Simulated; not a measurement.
# Filling a hard-walled sphere of radius 2.65 bohr*, with a point charge of +2 at the centre, 1 to 12 electrons, part 2 of 2

a radial solver, non-relativistic spin-polarised Kohn-Sham, r2SCAN, spherically averaged shells. Earlier steps stand in the parts before.

### 11 10 electrons

Next run: add 2s down. Settings:

```ini
kind = hard wall
xc = R2SCAN
radius = 2.65  # bohr
z = 2  # e
electrons = 10
background = 0  # e
configuration = 1s2 1p6 2s2
```

Main fields of the result record, rounded:

```text
{
  "status": "converged",
  "energy_total [hartree]": 22.8615338,
  "energy_kinetic [hartree]": 17.06781,
  "energy_external [hartree]": -18.82371,
  "energy_hartree [hartree]": 29.96486,
  "energy_xc [hartree]": -5.347423,
  "energy_background [hartree]": 0.0,
  "orbitals [level, occupation, hartree, mean radius in bohr]": [
    ["1s up", 1, 4.29153, 1.21925],
    ["1p up", 3, 5.12352, 1.65976],
    ["2s up", 1, 5.81189, 1.23634],
    ["1s down", 1, 4.29153, 1.21925],
    ["1p down", 3, 5.12352, 1.65976],
    ["2s down", 1, 5.81189, 1.23634]
  ],
  "r2_mean [bohr^2]": 2.53443,
  "mag [bohr magneton]": 0,
  "err": 5.4e-07
}
```

Next run: add 1d up. Changed: configuration = 1s2 1p6 1d(up 1, down 0) 2s(up 1, down 0).

Result:

```text
{
  "status": "converged",
  "energy_total [hartree]": 23.0184863,
  "energy_kinetic [hartree]": 16.43223,
  "energy_external [hartree]": -17.34475,
  "energy_hartree [hartree]": 29.1995,
  "energy_xc [hartree]": -5.268496,
  "energy_background [hartree]": 0.0,
  "orbitals [level, occupation, hartree, mean radius in bohr]": [
    ["1s up", 1, 4.11899, 1.10927],
    ["1p up", 3, 5.05793, 1.6518],
    ["1d up", 1, 5.92196, 1.78114],
    ["2s up", 1, 5.57271, 1.3028],
    ["1s down", 1, 4.21057, 1.16711],
    ["1p down", 3, 5.1219, 1.63929]
  ],
  "r2_mean [bohr^2]": 2.605889,
  "mag [bohr magneton]": 2,
  "err": 3.2e-07
}
```

Next run: add 1d down. Changed: configuration = 1s2 1p6 1d(up 0, down 1) 2s(up 1, down 0).

Result:

```text
{
  "status": "converged",
  "energy_total [hartree]": 23.0540055,
  "energy_kinetic [hartree]": 16.42087,
  "energy_external [hartree]": -17.31075,
  "energy_hartree [hartree]": 29.17566,
  "energy_xc [hartree]": -5.231778,
  "energy_background [hartree]": 0.0,
  "orbitals [level, occupation, hartree, mean radius in bohr]": [
    ["1s up", 1, 4.12818, 1.0883],
    ["1p up", 3, 5.09802, 1.64584],
    ["2s up", 1, 5.60026, 1.31968],
    ["1s down", 1, 4.19026, 1.18676],
    ["1p down", 3, 5.07185, 1.6455],
    ["1d down", 1, 5.95144, 1.77758]
  ],
  "r2_mean [bohr^2]": 2.608812,
  "mag [bohr magneton]": 0,
  "err": 3.9e-07
}
```

Next run: move 2s up to 1d up. Changed: configuration = 1s2 1p6 1d(up 1, down 0) 2s(up 0, down 1).

Result:

```text
{
  "status": "converged",
  "energy_total [hartree]": 23.0540055,
  "energy_kinetic [hartree]": 16.42087,
  "energy_external [hartree]": -17.31075,
  "energy_hartree [hartree]": 29.17566,
  "energy_xc [hartree]": -5.231778,
  "energy_background [hartree]": 0.0,
  "orbitals [level, occupation, hartree, mean radius in bohr]": [
    ["1s up", 1, 4.19026, 1.18676],
    ["1p up", 3, 5.07185, 1.6455],
    ["1d up", 1, 5.95144, 1.77758],
    ["1s down", 1, 4.12818, 1.0883],
    ["1p down", 3, 5.09802, 1.64584],
    ["2s down", 1, 5.60026, 1.31968]
  ],
  "r2_mean [bohr^2]": 2.608812,
  "mag [bohr magneton]": 0,
  "err": 3.9e-07
}
```

Next run: move 2s down to 1d up: the same state as a run above.

Next run: move 2s down to 1d down: the same state as a run above.

| candidate | configuration | above the lowest (hartree*) |
| --- | --- | --- |
| add 2s down | 1s2 1p6 2s2 | lowest |
| add 1d up | 1s2 1p6 1d(up 1, down 0) 2s(up 1, down 0) | 0.157 |
| add 1d down | 1s2 1p6 1d(up 0, down 1) 2s(up 1, down 0) | 0.192 |
| move 2s up to 1d up | 1s2 1p6 1d(up 1, down 0) 2s(up 0, down 1) | 0.192 |
| move 2s down to 1d up | 1s2 1p6 1d(up 1, down 0) 2s(up 1, down 0) | 0.157 |
| move 2s down to 1d down | 1s2 1p6 1d(up 0, down 1) 2s(up 1, down 0) | 0.192 |

The series goes on from 1s2 1p6 2s2.

### 12 Electron number 11

Next run: add 1d up. Settings:

```ini
kind = hard wall
xc = R2SCAN
radius = 2.65  # bohr
z = 2  # e
electrons = 11
background = 0  # e
configuration = 1s2 1p6 1d(up 1, down 0) 2s2
```

Main fields of the result record, rounded:

```text
{
  "status": "converged",
  "energy_total [hartree]": 29.0685784,
  "energy_kinetic [hartree]": 19.52812,
  "energy_external [hartree]": -19.88205,
  "energy_hartree [hartree]": 35.36949,
  "energy_xc [hartree]": -5.946974,
  "energy_background [hartree]": 0.0,
  "orbitals [level, occupation, hartree, mean radius in bohr]": [
    ["1s up", 1, 4.79793, 1.2522],
    ["1p up", 3, 5.59087, 1.67378],
    ["1d up", 1, 6.43334, 1.79287],
    ["2s up", 1, 6.29666, 1.21527],
    ["1s down", 1, 4.81846, 1.23496],
    ["1p down", 3, 5.63208, 1.66903],
    ["2s down", 1, 6.32415, 1.22908]
  ],
  "r2_mean [bohr^2]": 2.633566,
  "mag [bohr magneton]": 1,
  "err": 7.3e-07
}
```

Next run: add 1f up. Changed: configuration = 1s2 1p6 2s2 1f(up 1, down 0).

Result:

```text
{
  "status": "converged",
  "energy_total [hartree]": 30.1277683,
  "energy_kinetic [hartree]": 20.63022,
  "energy_external [hartree]": -19.83321,
  "energy_hartree [hartree]": 35.2217,
  "energy_xc [hartree]": -5.890944,
  "energy_background [hartree]": 0.0,
  "orbitals [level, occupation, hartree, mean radius in bohr]": [
    ["1s up", 1, 4.78535, 1.24753],
    ["1p up", 3, 5.58093, 1.67499],
    ["2s up", 1, 6.27303, 1.21994],
    ["1f up", 1, 7.47795, 1.87317],
    ["1s down", 1, 4.79824, 1.2285],
    ["1p down", 3, 5.62011, 1.66586],
    ["2s down", 1, 6.31084, 1.23281]
  ],
  "r2_mean [bohr^2]": 2.656083,
  "mag [bohr magneton]": 1,
  "err": 7.7e-07
}
```

Next run: move 2s down to 1d up. Changed: configuration = 1s2 1p6 1d(up 2, down 0) 2s(up 1, down 0).

Result:

```text
{
  "status": "converged",
  "energy_total [hartree]": 29.1696155,
  "energy_kinetic [hartree]": 18.87856,
  "energy_external [hartree]": -18.38744,
  "energy_hartree [hartree]": 34.59101,
  "energy_xc [hartree]": -5.912504,
  "energy_background [hartree]": 0.0,
  "orbitals [level, occupation, hartree, mean radius in bohr]": [
    ["1s up", 1, 4.63023, 1.1363],
    ["1p up", 3, 5.5316, 1.66444],
    ["1d up", 2, 6.38095, 1.7894],
    ["2s up", 1, 6.05693, 1.28675],
    ["1s down", 1, 4.73755, 1.18201],
    ["1p down", 3, 5.63001, 1.64866]
  ],
  "r2_mean [bohr^2]": 2.699848,
  "mag [bohr magneton]": 3,
  "err": 3.3e-07
}
```

Next run: move 2s down to 1d down. Changed: configuration = 1s2 1p6 1d(up 1, down 1) 2s(up 1, down 0).

Result:

```text
{
  "status": "converged",
  "energy_total [hartree]": 29.2486998,
  "energy_kinetic [hartree]": 18.86792,
  "energy_external [hartree]": -18.35129,
  "energy_hartree [hartree]": 34.56283,
  "energy_xc [hartree]": -5.83076,
  "energy_background [hartree]": 0.0,
  "orbitals [level, occupation, hartree, mean radius in bohr]": [
    ["1s up", 1, 4.63911, 1.11709],
    ["1p up", 3, 5.56571, 1.66015],
    ["1d up", 1, 6.4212, 1.78804],
    ["2s up", 1, 6.07577, 1.30244],
    ["1s down", 1, 4.71655, 1.20132],
    ["1p down", 3, 5.58022, 1.65467],
    ["1d down", 1, 6.45072, 1.78467]
  ],
  "r2_mean [bohr^2]": 2.703121,
  "mag [bohr magneton]": 1,
  "err": 4e-07
}
```

| candidate | configuration | above the lowest (hartree*) |
| --- | --- | --- |
| add 1d up | 1s2 1p6 1d(up 1, down 0) 2s2 | lowest |
| add 1f up | 1s2 1p6 2s2 1f(up 1, down 0) | 1.06 |
| move 2s down to 1d up | 1s2 1p6 1d(up 2, down 0) 2s(up 1, down 0) | 0.101 |
| move 2s down to 1d down | 1s2 1p6 1d(up 1, down 1) 2s(up 1, down 0) | 0.180 |

Lowest: 1s2 1p6 1d(up 1, down 0) 2s2.

### 13 12 electrons

Next run: add 1d up. Settings:

```ini
kind = hard wall
xc = R2SCAN
radius = 2.65  # bohr
z = 2  # e
electrons = 12
background = 0  # e
configuration = 1s2 1p6 1d(up 2, down 0) 2s2
```

Main fields of the result record, rounded:

```text
{
  "status": "converged",
  "energy_total [hartree]": 35.7298423,
  "energy_kinetic [hartree]": 22.01183,
  "energy_external [hartree]": -20.93725,
  "energy_hartree [hartree]": 41.24898,
  "energy_xc [hartree]": -6.59372,
  "energy_background [hartree]": 0.0,
  "orbitals [level, occupation, hartree, mean radius in bohr]": [
    ["1s up", 1, 5.30219, 1.28254],
    ["1p up", 3, 6.06185, 1.68605],
    ["1d up", 2, 6.88986, 1.80074],
    ["2s up", 1, 6.78724, 1.196],
    ["1s down", 1, 5.34292, 1.2512],
    ["1p down", 3, 6.13816, 1.67825],
    ["2s down", 1, 6.83406, 1.22084]
  ],
  "r2_mean [bohr^2]": 2.71904,
  "mag [bohr magneton]": 2,
  "err": 9.6e-07
}
```

Next run: add 1d down. Changed: configuration = 1s2 1p6 1d(up 1, down 1) 2s2.

Result:

```text
{
  "status": "converged",
  "energy_total [hartree]": 35.7737151,
  "energy_kinetic [hartree]": 22.0118,
  "energy_external [hartree]": -20.93414,
  "energy_hartree [hartree]": 41.24441,
  "energy_xc [hartree]": -6.548358,
  "energy_background [hartree]": 0.0,
  "orbitals [level, occupation, hartree, mean radius in bohr]": [
    ["1s up", 1, 5.3215, 1.26795],
    ["1p up", 3, 6.09703, 1.68278],
    ["1d up", 1, 6.93042, 1.79959],
    ["2s up", 1, 6.80685, 1.20764],
    ["1s down", 1, 5.3215, 1.26795],
    ["1p down", 3, 6.09703, 1.68278],
    ["1d down", 1, 6.93042, 1.79959],
    ["2s down", 1, 6.80685, 1.20764]
  ],
  "r2_mean [bohr^2]": 2.719571,
  "mag [bohr magneton]": 0,
  "err": 6.4e-07
}
```

Next run: add 1f up. Changed: configuration = 1s2 1p6 1d(up 1, down 0) 2s2 1f(up 1, down 0).

Result:

```text
{
  "status": "converged",
  "energy_total [hartree]": 36.7777303,
  "energy_kinetic [hartree]": 23.11101,
  "energy_external [hartree]": -20.89162,
  "energy_hartree [hartree]": 41.10033,
  "energy_xc [hartree]": -6.541982,
  "energy_background [hartree]": 0.0,
  "orbitals [level, occupation, hartree, mean radius in bohr]": [
    ["1s up", 1, 5.29009, 1.27808],
    ["1p up", 3, 6.05259, 1.68676],
    ["1d up", 1, 6.87933, 1.80132],
    ["2s up", 1, 6.7659, 1.19998],
    ["1f up", 1, 7.92522, 1.87869],
    ["1s down", 1, 5.32375, 1.24518],
    ["1p down", 3, 6.12636, 1.67533],
    ["2s down", 1, 6.82073, 1.22424]
  ],
  "r2_mean [bohr^2]": 2.73893,
  "mag [bohr magneton]": 2,
  "err": 8.5e-07
}
```

Next run: move 1d up to 1d down: the same state as a run above.

Next run: move 2s down to 1d up. Changed: configuration = 1s2 1p6 1d(up 3, down 0) 2s(up 1, down 0).

Result:

```text
{
  "status": "converged",
  "energy_total [hartree]": 35.7815224,
  "energy_kinetic [hartree]": 21.34855,
  "energy_external [hartree]": -19.4256,
  "energy_hartree [hartree]": 40.45511,
  "energy_xc [hartree]": -6.596549,
  "energy_background [hartree]": 0.0,
  "orbitals [level, occupation, hartree, mean radius in bohr]": [
    ["1s up", 1, 5.13879, 1.16236],
    ["1p up", 3, 6.00654, 1.67596],
    ["1d up", 3, 6.84292, 1.79702],
    ["2s up", 1, 6.54338, 1.2708],
    ["1s down", 1, 5.26201, 1.19712],
    ["1p down", 3, 6.13569, 1.65789]
  ],
  "r2_mean [bohr^2]": 2.78127,
  "mag [bohr magneton]": 4,
  "err": 3.4e-07
}
```

Next run: move 2s down to 1d down. Changed: configuration = 1s2 1p6 1d(up 2, down 1) 2s(up 1, down 0).

Result:

```text
{
  "status": "converged",
  "energy_total [hartree]": 35.8978691,
  "energy_kinetic [hartree]": 21.33821,
  "energy_external [hartree]": -19.38777,
  "energy_hartree [hartree]": 40.42405,
  "energy_xc [hartree]": -6.476626,
  "energy_background [hartree]": 0.0,
  "orbitals [level, occupation, hartree, mean radius in bohr]": [
    ["1s up", 1, 5.14744, 1.14404],
    ["1p up", 3, 6.03697, 1.67255],
    ["1d up", 2, 6.87789, 1.79601],
    ["2s up", 1, 6.55723, 1.28603],
    ["1s down", 1, 5.24041, 1.21653],
    ["1p down", 3, 6.08586, 1.66376],
    ["1d down", 1, 6.94767, 1.79142]
  ],
  "r2_mean [bohr^2]": 2.784598,
  "mag [bohr magneton]": 2,
  "err": 4.1e-07
}
```

| candidate | configuration | above the lowest (hartree*) |
| --- | --- | --- |
| add 1d up | 1s2 1p6 1d(up 2, down 0) 2s2 | lowest |
| add 1d down | 1s2 1p6 1d(up 1, down 1) 2s2 | 0.0439 |
| add 1f up | 1s2 1p6 1d(up 1, down 0) 2s2 1f(up 1, down 0) | 1.05 |
| move 1d up to 1d down | 1s2 1p6 1d(up 1, down 1) 2s2 | 0.0439 |
| move 2s down to 1d up | 1s2 1p6 1d(up 3, down 0) 2s(up 1, down 0) | 0.0517 |
| move 2s down to 1d down | 1s2 1p6 1d(up 2, down 1) 2s(up 1, down 0) | 0.168 |

Lowest: 1s2 1p6 1d(up 2, down 0) 2s2.

From the same record, its empty bound levels (hartree) and its density (bohr, e/bohr³):

```text
empty: [["1f up", 7.9368], ["2p up", 8.9975], ["1g up", 9.1954], ["1d down", 6.979], ["1f down", 8.0346], ["2p down", 9.0457], ["1g down", 9.2997]]
r: [0.06596, 0.1983, 0.3307, 0.4631, 0.5955, 0.7279, 0.8602, 0.9926, 1.125, 1.257, 1.39, 1.522, 1.655, 1.787, 1.919, 2.052, 2.184, 2.316, 2.449, 2.581]
n: [4.303, 2.555, 1.539, 0.946, 0.6007, 0.4041, 0.2991, 0.2517, 0.2399, 0.2462, 0.2587, 0.2679, 0.2662, 0.2488, 0.2143, 0.1657, 0.1114, 0.06044, 0.02202, 0.002508]
```

### 14 Trends over these counts

| N | configuration | unpaired | chemical potential (hartree*) | addition energy (hartree*) | rms radius (bohr*) |
| --- | --- | --- | --- | --- | --- |
| 1 | 1s(up 1, down 0) | 1 | -1.990 | 1.15 | 0.834 |
| 2 | 1s2 | 0 | -0.8428 | 2.10 | 0.955 |
| 3 | 1s2 1p(up 1, down 0) | 1 | 1.258 | 0.457 | 1.22 |
| 4 | 1s2 1p(up 2, down 0) | 2 | 1.715 | 0.490 | 1.34 |
| 5 | 1s2 1p(up 3, down 0) | 3 | 2.205 | 0.724 | 1.42 |
| 6 | 1s2 1p(up 3, down 1) | 2 | 2.929 | 0.442 | 1.48 |
| 7 | 1s2 1p(up 3, down 2) | 1 | 3.370 | 0.471 | 1.52 |
| 8 | 1s2 1p6 | 0 | 3.842 | 0.998 | 1.55 |
| 9 | 1s2 1p6 2s(up 1, down 0) | 1 | 4.840 | 0.698 | 1.58 |
| 10 | 1s2 1p6 2s2 | 0 | 5.537 | 0.670 | 1.59 |
| 11 | 1s2 1p6 1d(up 1, down 0) 2s2 | 1 | 6.207 | 0.454 | 1.62 |
| 12 | 1s2 1p6 1d(up 2, down 0) 2s2 | 2 | 6.661 | - | 1.65 |

Chemical potential E(N) - E(N-1); addition energy E(N+1) + E(N-1) - 2E(N).

Density of N = 12:

r (bohr*), 4πr² × density and a bar:
```
     0.07       0.24 #
     0.26       1.74 #####
     0.46       2.55 ########
     0.66       2.69 ########
     0.86       2.78 ########
     1.06       3.42 ##########
     1.26       4.89 ###############
     1.46       7.04 #####################
     1.66       9.16 ###########################
     1.85      10.08 ##############################
     2.05       8.77 ##########################
     2.25       5.40 ################
     2.45       1.66 #####
     2.65       0.00
```

### 15 Outcome

The summary covers parts 1 to 2.

| quantity | value |
| --- | --- |
| closed shells at N | 2, 8 and 10 |
| largest addition energy | 2.10 hartree* at N = 2 (of N = 1 to 11) |
| most unpaired electrons | 3 at N = 5 |
| configuration at N = 12 | 1s2 1p6 1d(up 2, down 0) 2s2 |

What this shows: Shells close at N = 2, 8 and 10; the largest second difference falls on N = 2. Among the lowest states kept at each count, up to 3 electrons are unpaired (N = 5), since exchange favours parallel spins. Spherical averaging forbids deformation, and the greedy search can miss a lower configuration.
